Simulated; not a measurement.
# ScRu3 (element-swapped structure): how the settings move a single-point run

Question: which choices in the input matter for ScRu3 (element-swapped structure)?

Computed with an electronic-structure code (reference: DFT PBE, plane waves, PAW, scalar-relativistic, no spin polarisation, unless a step's input says otherwise).

1 further run of the same task is left out (for a known fault of the program).

## 1. The structure to begin with

Symmetry: Pm-3m, No. 221, cubic system. Conventional cell: a = 3.974 Å, b = 3.974 Å, c = 3.974 Å, α = 90.00°, β = 90.00°, γ = 90.00°. Ru (site symmetry 4/mmm) is surrounded by 8 Ru at 2.81 Å and 4 Sc at 2.81 Å. Sc (site symmetry m-3m) is surrounded by 12 Ru at 2.81 Å.

Coordinates:

```
Ru Sc
1.0
     3.97439    0.00000    0.00000
     0.00000    3.97439    0.00000
     0.00000    0.00000    3.97439
Ru Sc
3 1
Direct
  0.00000 0.50000 0.50000
  0.50000 0.00000 0.50000
  0.50000 0.50000 0.00000
  0.00000 0.00000 0.00000
```

## 2. Reference

Input file input.yaml:

```yaml
crystal:
  lattice:
    - [3.97439, 0.0, 0.0]
    - [0.0, 3.97439, 0.0]
    - [0.0, 0.0, 3.97439]
  atoms:
    - { symbol: Ru, position: [0.0, 0.5, 0.5] }
    - { symbol: Ru, position: [0.5, 0.0, 0.5] }
    - { symbol: Ru, position: [0.5, 0.5, 0.0] }
    - { symbol: Sc, position: [0.0, 0.0, 0.0] }
  symmetry: { tolerance: 0.0003 }
kpoints:
  mp_grid: { grid: [5, 5, 5], shift: [0, 0, 0] }
magnetization:
  spin_polarized: false
scf:
  occupations: { method: fermi_dirac }
hamiltonian:
  pseudopotentials: { kind: paw }
  xc: pbe
basis:
  ecutwfc: 420
output:
  forces: true
  stress: true
  eigenvalues: true
```

On the command line:

```bash
dft run input.yaml --threads 1 --pin off --max-ram 2560MiB --backend cpu --events-out ev --progress --plain --runs-dir out
```

Log:

```text
Warning: RAYON_NUM_THREADS=1 ignored (pool sized by the plan → 1); use --threads N
Engine: dft, x86_64-unknown-linux-gnu
Pseudopotentials: kind: paw
Pseudopotential: Ru, paw, valence charge 16, recommended cutoff 420 eV (normal), Ru.paw
Pseudopotential: Sc, paw, valence charge 11, recommended cutoff 420 eV (normal), Sc.paw
Functional definition: PBE
  parameter kappa = 0.804
  parameter beta = 0.06672455060314922
  exchange = pbe_x(kappa = kappa, mu = beta*pi^2/3)
  correlation = pbe_c(beta = beta)
Crystal: 4 atoms, lattice volume = 62.779 Å³
Basis set: ecut = 420 eV, 1237 PW (Γ), exchange–correlation on 54×54×54 points (8 copies of the dense FFT grid, shifted against one another)
Bands: 36, of which v1, the nominal top of the filled ones, is band 30 counted from 1 (29 counted from 0)
Symmetry: 48 space group operations
Space group: Pm-3m (ITA 221), of the structure as read, at distance tolerance 1.2e-3 Å
k-points: 10 of 125
Non-local potential: Ru, projectors of the file, l = 0: 3, l = 1: 2, l = 2: 2, l = 3: 1
Non-local potential: Sc, projectors of the file, l = 0: 3, l = 1: 2, l = 2: 3, l = 3: 1
PAW form: soft (Blöchl's): semilocal exchange-correlation on the pseudo side does not see the compensation charge
PAW one-centre angular grid: Ru, 590 points (default); XC on 64 Gauss nodes
PAW one-centre angular grid: Sc, 590 points (default); XC on 64 Gauss nodes
Initial density: superposition of atomic densities (neutral atoms: chi_scale 0, normalization atom), corrected by the library's trained network
Initial wavefunctions: pseudopotential atomic-orbital guess
Functional: x = pbe(κ = 0.804, μ = 0.2195149727645171), c = pbe(β = 0.06672455060314922)
SCF iter   1: F=—  HF=-19772.008057 eV  |F-HF|=—  |Δ(HF+E_count)|=         —  Δρ=5.76e-3  dr2=2.24e-2  ethr=1.77e-3  ⟨swp⟩=3.9  Hψ=1080  notcnv=0
preconditioner: auto → Kerker (q_TF=auto, 2.700 Å⁻¹)  [metal: Δε(μ)=0.051 eV  Ē_g=4.212 eV  σ=0.100 eV  W_gap=0.13  n_scr=18 (ndim 8)  ℏωp=24.4 eV  f_vac=0.000  D(μ)=6.15/eV (n_scr^D=80)]
SCF iter   2: F=—  HF=-19772.007909 eV  |F-HF|=—  |Δ(HF+E_count)|=   1.48e-4  Δρ=2.65e-3  dr2=5.07e-3  ethr=3.79e-5  ⟨swp⟩=2.1  Hψ=581  notcnv=0
SCF iter   3: F=—  HF=-19772.007548 eV  |F-HF|=—  |Δ(HF+E_count)|=   3.61e-4  Δρ=6.43e-4  dr2=2.88e-4  ethr=8.59e-6  ⟨swp⟩=2.0  Hψ=444  notcnv=0
SCF iter   4: F=—  HF=-19772.007513 eV  |F-HF|=—  |Δ(HF+E_count)|=   3.51e-5  Δρ=1.34e-4  dr2=1.16e-5  ethr=4.89e-7  ⟨swp⟩=2.5  Hψ=639  notcnv=0
SCF iter   5: F=—  HF=-19772.007465 eV  |F-HF|=—  |Δ(HF+E_count)|=   4.78e-5  Δρ=3.89e-5  dr2=1.01e-6  ethr=1.97e-8  ⟨swp⟩=2.0  Hψ=493  notcnv=0
SCF iter   6: F=-19772.007465 eV  HF=-19772.007465 eV  |F-HF|=4.39e-9  |Δ(HF+E_count)|=   1.24e-7  Δρ=7.15e-6  dr2=1.81e-8  ethr=1.69e-10  ⟨swp⟩=4.9  Hψ=1440  notcnv=0
SCF 1 converged in 6 iterations: F = -19772.007465 eV  dr2 = 1.81e-8
SCF converged after 6 iterations
Free energy (F): -19772.007465 eV
Harris-Foulkes:  -19772.007465 eV  (|F-HF|=4.39e-9)
Internal energy: -19771.805701 eV  (E = F + TS)
E sigma→0 (E₀):  -19771.906583 eV
Entropy (-TS):   -0.201764 eV (-50.441 meV/atom)
Fermi energy:    18.340273 eV
--- Per-component energies (eV) ---
  E_band       = -429.268170
  E_kinetic    = 1805.018340
  E_local      = -5025.618606  (includes V_loc(G=0)·N_el)
  E_nonlocal   = 1114.877903
  E_hartree    = 1652.724110
  E_xc         = -674.921514
  E_vxc        = -845.278891  (∫ρ·V_xc dr)
  E_paw        = -11339.240254  (= ΣΔE_a)
  E_vpaw       = -783.716670  (= ΣTr[D̂ρ^β])
  E_aug_tail   = -0.000497  (compensation charges beyond the density's cutoff)
  E_ewald      = -7304.645185
  E_smearing   = -0.201764  (= −TS)
  E_closure    = -0.000000  (closes the sum)
  Σ components = -19772.007465   (vs F -19772.007465, Δ=0.00e0)
--- Forces (eV/Å), atoms counted from 1 ---
  atom   1  Ru     0.00000000    -0.00000000    -0.00000000
  atom   2  Ru     0.00000000    -0.00000000    -0.00000000
  atom   3  Ru     0.00000000    -0.00000000    -0.00000000
  atom   4  Sc    -0.00000000    -0.00000000     0.00000000
  max |Σ_I F_I| component: 2.48e-28 eV/Å
--- Stress (GPa, compression-positive) ---
       -6.551170      -0.000000       0.000000
        0.000000      -6.551170       0.000000
        0.000000       0.000000      -6.551170
  P = ⅓ Tr σ = -6.5512 GPa (-65.512 kbar)
--- Band table (eV; the first three rows and the last of 10) ---
  k-point 0: bands = ["-53.9092", "-53.8099", "-53.8099", "-29.9780", "-24.1112", "-24.1112", "-24.1112", "-23.7612", "-23.7612", "-23.7612", "-23.6542", "-23.6542", "-23.6542", "-8.6516", "-8.6516", "-8.6516", "11.7989", "13.4945", "13.9589", "13.9589", "14.2567", "14.2567", "14.2567", "17.2830", "17.2830", "17.2830", "18.9528", "18.9528", "20.0426", "20.4618", "20.4618", "20.4618", "22.1137", "22.1137", "22.1137", "22.6271"]
  k-point 1: bands = ["-53.9008", "-53.8182", "-53.8099", "-29.9792", "-24.0887", "-24.0887", "-24.0711", "-23.7695", "-23.7695", "-23.7637", "-23.6966", "-23.6690", "-23.6690", "-8.6713", "-8.6557", "-8.6557", "12.2842", "13.8039", "14.1770", "14.3481", "14.4396", "14.5724", "14.5724", "16.9856", "17.4174", "17.4174", "18.5520", "18.9895", "19.0820", "19.0820", "19.6244", "20.3951", "20.4630", "21.9018", "21.9018", "22.3575"]
  k-point 2: bands = ["-53.8814", "-53.8376", "-53.8098", "-29.9811", "-24.0445", "-24.0445", "-23.9713", "-23.7997", "-23.7943", "-23.7943", "-23.7676", "-23.6893", "-23.6893", "-8.7031", "-8.6623", "-8.6623", "13.4481", "14.4138", "14.5471", "14.8613", "15.2274", "15.4665", "15.4665", "16.3853", "16.9489", "16.9489", "17.7122", "18.1020", "18.1020", "18.1484", "18.4839", "19.2028", "20.4649", "21.0766", "21.0766", "21.9080"]
  k-point 9: bands = ["-53.8489", "-53.8394", "-53.8394", "-29.9760", "-24.2808", "-23.9830", "-23.9829", "-23.9829", "-23.7620", "-23.7620", "-23.6247", "-23.6247", "-23.6219", "-8.6802", "-8.6729", "-8.6729", "13.9616", "14.2304", "14.2304", "14.2921", "16.3146", "16.3146", "16.6799", "16.6963", "17.2701", "17.2701", "17.7865", "17.7865", "18.3676", "18.5443", "18.5443", "19.5227", "20.0818", "21.0159", "21.0159", "22.1891"]
```

Wall time 1.3 s (1 thread of Intel Xeon Platinum 8375C at 2.90GHz (Ice Lake), shared host); peak memory 0.37 GiB.

## 3. Changing settings: mixing.algorithm broyden, mixing.beta 0.1, ecutrho_ratio 9

input.yaml, as its differences from that of step 2:

```diff
@@ -17,2 +17,3 @@
   occupations: { method: fermi_dirac }
+  mixing: { algorithm: broyden, beta: 0.1 }
 hamiltonian:
@@ -22,2 +23,3 @@
   ecutwfc: 420
+  ecutrho_ratio: 9
 output:
```

On the command line:

```bash
dft run input.yaml --threads 1 --pin off --max-ram 2560MiB --backend cpu --events-out ev --progress --plain --runs-dir out
```

Log:

```text
Warning: RAYON_NUM_THREADS=1 ignored (pool sized by the plan → 1); use --threads N
Engine: dft, x86_64-unknown-linux-gnu
Pseudopotentials: kind: paw
Pseudopotential: Ru, paw, valence charge 16, recommended cutoff 420 eV (normal), Ru.paw
Pseudopotential: Sc, paw, valence charge 11, recommended cutoff 420 eV (normal), Sc.paw
Functional definition: PBE
  parameter kappa = 0.804
  parameter beta = 0.06672455060314922
  exchange = pbe_x(kappa = kappa, mu = beta*pi^2/3)
  correlation = pbe_c(beta = beta)
Crystal: 4 atoms, lattice volume = 62.779 Å³
Basis set: ecut = 420 eV, 1237 PW (Γ), exchange–correlation on 80×80×80 points (8 copies of the dense FFT grid, shifted against one another)
Bands: 36, of which v1, the nominal top of the filled ones, is band 30 counted from 1 (29 counted from 0)
Symmetry: 48 space group operations
Space group: Pm-3m (ITA 221), of the structure as read, at distance tolerance 1.2e-3 Å
k-points: 10 of 125
Non-local potential: Ru, projectors of the file, l = 0: 3, l = 1: 2, l = 2: 2, l = 3: 1
Non-local potential: Sc, projectors of the file, l = 0: 3, l = 1: 2, l = 2: 3, l = 3: 1
PAW form: soft (Blöchl's): semilocal exchange-correlation on the pseudo side does not see the compensation charge
PAW one-centre angular grid: Ru, 590 points (default); XC on 64 Gauss nodes
PAW one-centre angular grid: Sc, 590 points (default); XC on 64 Gauss nodes
Initial density: superposition of atomic densities (neutral atoms: chi_scale 0, normalization atom), corrected by the library's trained network
Initial wavefunctions: pseudopotential atomic-orbital guess
Functional: x = pbe(κ = 0.804, μ = 0.2195149727645171), c = pbe(β = 0.06672455060314922)
SCF iter   1: F=—  HF=-19772.008069 eV  |F-HF|=—  |Δ(HF+E_count)|=         —  Δρ=5.79e-3  dr2=2.24e-2  ethr=1.77e-3  ⟨swp⟩=3.9  Hψ=1080  notcnv=0
preconditioner: auto → Kerker (q_TF=auto, 2.700 Å⁻¹)  [metal: Δε(μ)=0.051 eV  Ē_g=4.212 eV  σ=0.100 eV  W_gap=0.13  n_scr=18 (ndim 8)  ℏωp=24.4 eV  f_vac=0.000  D(μ)=6.15/eV (n_scr^D=80)]
SCF iter   2: F=—  HF=-19772.009426 eV  |F-HF|=—  |Δ(HF+E_count)|=   1.36e-3  Δρ=4.86e-3  dr2=1.50e-2  ethr=3.80e-5  ⟨swp⟩=1.8  Hψ=492  notcnv=0  κ⁻¹=1.0e0(r=1)
SCF iter   3: F=—  HF=-19772.007334 eV  |F-HF|=—  |Δ(HF+E_count)|=   2.09e-3  Δρ=2.07e-3  dr2=1.42e-3  ethr=2.54e-5  ⟨swp⟩=2.0  Hψ=451  notcnv=0  κ⁻¹=6.4e-4(r=2)
SCF iter   4: F=—  HF=-19772.007356 eV  |F-HF|=—  |Δ(HF+E_count)|=   2.23e-5  Δρ=1.66e-3  dr2=9.78e-4  ethr=2.41e-6  ⟨swp⟩=1.1  Hψ=362  notcnv=0  κ⁻¹=6.3e-4(r=3)
SCF iter   5: F=—  HF=-19772.007473 eV  |F-HF|=—  |Δ(HF+E_count)|=   1.17e-4  Δρ=6.52e-4  dr2=1.72e-4  ethr=1.66e-6  ⟨swp⟩=2.0  Hψ=596  notcnv=0  κ⁻¹=1.7e-5(r=4)
SCF iter   6: F=—  HF=-19772.007461 eV  |F-HF|=—  |Δ(HF+E_count)|=   1.15e-5  Δρ=5.58e-4  dr2=1.28e-4  ethr=2.92e-7  ⟨swp⟩=1.0  Hψ=360  notcnv=0  κ⁻¹=1.7e-5(r=5)
SCF iter   7: F=—  HF=-19772.007437 eV  |F-HF|=—  |Δ(HF+E_count)|=   2.43e-5  Δρ=1.68e-4  dr2=4.83e-6  ethr=2.17e-7  ⟨swp⟩=2.4  Hψ=580  notcnv=0  κ⁻¹=5.4e-7(r=6)
SCF iter   8: F=—  HF=-19772.007442 eV  |F-HF|=—  |Δ(HF+E_count)|=   4.92e-6  Δρ=1.41e-4  dr2=2.98e-6  ethr=8.18e-9  ⟨swp⟩=1.5  Hψ=372  notcnv=0  κ⁻¹=3.3e-7(r=7)
SCF iter   9: F=-19772.007445 eV  HF=-19772.007445 eV  |F-HF|=1.24e-7  |Δ(HF+E_count)|=   3.03e-6  Δρ=2.24e-5  dr2=8.26e-8  ethr=1.69e-10  ⟨swp⟩=3.0  Hψ=1608  notcnv=0
SCF 1 converged in 9 iterations: F = -19772.007445 eV  dr2 = 8.26e-8
SCF converged after 9 iterations
Stability not checked: this state was not tested for a lower state beside it, because the mixer in use, unlike msr1, does not test its closes by its own steps (another_mixer; see scf.mixing.algorithm and scf.lower_state_search)
Free energy (F): -19772.007445 eV
Harris-Foulkes:  -19772.007445 eV  (|F-HF|=1.24e-7)
Internal energy: -19771.805684 eV  (E = F + TS)
E sigma→0 (E₀):  -19771.906565 eV
Entropy (-TS):   -0.201761 eV (-50.440 meV/atom)
Fermi energy:    18.340330 eV
--- Per-component energies (eV) ---
  E_band       = -429.262586
  E_kinetic    = 1805.015903
  E_local      = -5025.609254  (includes V_loc(G=0)·N_el)
  E_nonlocal   = 1114.875705
  E_hartree    = 1652.718083
  E_xc         = -674.921501
  E_vxc        = -845.278889  (∫ρ·V_xc dr)
  E_paw        = -11339.239524  (= ΣΔE_a)
  E_vpaw       = -783.721513  (= ΣTr[D̂ρ^β])
  E_aug_tail   = 0.000089  (compensation charges beyond the density's cutoff)
  E_ewald      = -7304.645185
  E_smearing   = -0.201761  (= −TS)
  E_closure    = 0.000000  (closes the sum)
  Σ components = -19772.007445   (vs F -19772.007445, Δ=0.00e0)
--- Forces (eV/Å), atoms counted from 1 ---
  atom   1  Ru     0.00000000    -0.00000000     0.00000000
  atom   2  Ru     0.00000000    -0.00000000     0.00000000
  atom   3  Ru     0.00000000     0.00000000    -0.00000000
  atom   4  Sc    -0.00000000     0.00000000     0.00000000
  max |Σ_I F_I| component: 6.71e-29 eV/Å
--- Stress (GPa, compression-positive) ---
       -6.550650       0.000000       0.000000
        0.000000      -6.550650       0.000000
        0.000000       0.000000      -6.550650
  P = ⅓ Tr σ = -6.5507 GPa (-65.507 kbar)
--- Band table (eV; the first three rows and the last of 10) ---
  k-point 0: bands = ["-53.9090", "-53.8098", "-53.8098", "-29.9779", "-24.1110", "-24.1110", "-24.1110", "-23.7610", "-23.7610", "-23.7610", "-23.6541", "-23.6541", "-23.6541", "-8.6515", "-8.6515", "-8.6515", "11.7989", "13.4946", "13.9590", "13.9590", "14.2567", "14.2567", "14.2567", "17.2831", "17.2831", "17.2831", "18.9529", "18.9529", "20.0427", "20.4619", "20.4619", "20.4619", "22.1137", "22.1137", "22.1137", "22.6272"]
  k-point 1: bands = ["-53.9007", "-53.8181", "-53.8097", "-29.9791", "-24.0886", "-24.0886", "-24.0709", "-23.7693", "-23.7693", "-23.7635", "-23.6964", "-23.6688", "-23.6688", "-8.6713", "-8.6556", "-8.6556", "12.2842", "13.8039", "14.1770", "14.3482", "14.4397", "14.5724", "14.5724", "16.9856", "17.4174", "17.4174", "18.5521", "18.9895", "19.0820", "19.0820", "19.6244", "20.3951", "20.4631", "21.9018", "21.9018", "22.3575"]
  k-point 2: bands = ["-53.8813", "-53.8374", "-53.8096", "-29.9810", "-24.0444", "-24.0444", "-23.9712", "-23.7996", "-23.7941", "-23.7941", "-23.7675", "-23.6891", "-23.6891", "-8.7030", "-8.6622", "-8.6622", "13.4481", "14.4138", "14.5472", "14.8614", "15.2274", "15.4666", "15.4666", "16.3853", "16.9489", "16.9489", "17.7122", "18.1020", "18.1020", "18.1484", "18.4840", "19.2029", "20.4650", "21.0766", "21.0766", "21.9081"]
  k-point 9: bands = ["-53.8487", "-53.8393", "-53.8393", "-29.9759", "-24.2807", "-23.9829", "-23.9827", "-23.9827", "-23.7618", "-23.7618", "-23.6246", "-23.6246", "-23.6217", "-8.6801", "-8.6728", "-8.6728", "13.9617", "14.2304", "14.2304", "14.2921", "16.3147", "16.3147", "16.6800", "16.6963", "17.2702", "17.2702", "17.7866", "17.7866", "18.3676", "18.5444", "18.5444", "19.5227", "20.0818", "21.0159", "21.0159", "22.1892"]
```

Wall time 1.9 s (1 thread of Intel Xeon Platinum 8375C at 2.90GHz (Ice Lake), shared host); peak memory 0.42 GiB.

Changing the mixing and numerical grids leaves the energy as it was (0.0 meV/atom). Cost: 9 SCF cycles against 6, 1.9 s against 1.3 s.

[end of part 1 of 2]
